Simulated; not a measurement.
**BiPbBrO2: one candidate structure**

Aim: relax BiPbBrO2 from this start, structure listed in a database for this formula (I4mm, No. 107), and see where it ends.

Computed with an electronic-structure code (DFT PBE, scalar-relativistic, plane waves, PAW, unless a step's input says otherwise).

### Step 1. The starting structure

Symmetry: I4mm, No. 107, tetragonal system. The conventional cell has a = 4.010 Å, b = 4.010 Å, c = 13.193 Å, α = 90.00°, β = 90.00°, γ = 90.00°. Around Bi (site symmetry 4mm) lie 4 O at 2.29 Å. Pb (site symmetry 4mm) has 4 O at 2.43 Å and 4 Br at 3.52 Å as nearest neighbours. Around Br (site symmetry 4mm) lie 4 Bi at 3.49 Å and 4 Pb at 3.52 Å. O (site symmetry 2mm) has 2 Bi at 2.29 Å and 2 Pb at 2.43 Å as nearest neighbours.

As a file:

```cif
data_structure
_symmetry_space_group_name_H-M 'P 1'
_symmetry_Int_Tables_number 1
_cell_length_a 7.1801
_cell_length_b 7.1801
_cell_length_c 7.1801
_cell_angle_alpha 147.571
_cell_angle_beta 147.571
_cell_angle_gamma 46.519
_cell_volume 106.07
loop_
_atom_site_label
_atom_site_type_symbol
_atom_site_fract_x
_atom_site_fract_y
_atom_site_fract_z
_atom_site_occupancy
Bi1 Bi 0.34043 0.34043 0.00000 1
Pb1 Pb 0.65217 0.65217 0.00000 1
Br1 Br 0.99405 0.99405 0.00000 1
O1 O 0.75667 0.25667 0.50000 1
O2 O 0.25667 0.75667 0.50000 1
```

(A quick probe on a coarse mesh, which set the mesh and smearing, is not shown.)

### Step 3. Full relaxation

The input, input.yaml:

```yaml
crystal:
  lattice:
    - [-2.004951, 2.004951, 6.59658]
    - [2.004951, -2.004951, 6.59658]
    - [2.004951, 2.004951, -6.59658]
  atoms:
    - { symbol: Bi, position: [0.340433, 0.340433, 0.0] }
    - { symbol: Pb, position: [0.652174, 0.652174, 0.0] }
    - { symbol: Br, position: [0.99405, 0.99405, 0.0] }
    - { symbol: O, position: [0.756671, 0.256671, 0.5] }
    - { symbol: O, position: [0.256671, 0.756671, 0.5] }
basis:
  ecutwfc: 420
kpoints:
  mp_grid: { grid: [10, 10, 10] }
hamiltonian:
  xc: pbe
scf:
  occupations: { method: gaussian, width: 0.02 }
output:
  forces: true
  stress: true
  eigenvalues: true
relax:
  adjacent_minimum: "off"
  f_tol: 0.01
  max_steps: 80
  cell: { stress_tol: 0.05 }
```

Launch:

```
> dft run input.yaml --threads 1 --pin off --max-ram 2560MiB --backend cpu --events-out ev --progress --plain --runs-dir out
```

What does the calculation give?

The runs gave:

Formation energies count from the elements, computed with the same settings in runs not shown here.

```
                          quantity                                                                       value
               cell (conventional)  a = 4.013 Å, b = 4.013 Å, c = 13.366 Å, α = 90.00°, β = 90.00°, γ = 90.00°
                       space group                                                              I4mm (No. 107)
                            volume                                                               21.52 Å³/atom
                   gap on the mesh                                                                     1.83 eV
formation energy from the elements                                                              -1.184 eV/atom
```

What this shows: The space group stayed I4mm, and from the first guess the volume went from 21.21 to 21.52 Å³/atom. With -1.18 eV/atom it lies under the elements, which doesn't yet make it stable against other compounds of them. Spin-orbit coupling is left out, which matters for the bands of Bi, Pb.

These are semilocal Kohn-Sham gaps, which aren't the measured quantity. Such gaps usually fall short of the measured ones; spin-orbit coupling, left out here, narrows gaps with Bi, Pb, so the two errors partly cancel.

Wall time of the runs with 5 atoms in the input: PBE single point, 7.6 s; PBE cell relaxation, 4.9 min. They ran on one thread of Arm Neoverse V2. This isn't a like-for-like benchmark. The hosts were shared with other jobs. The program was a development build.
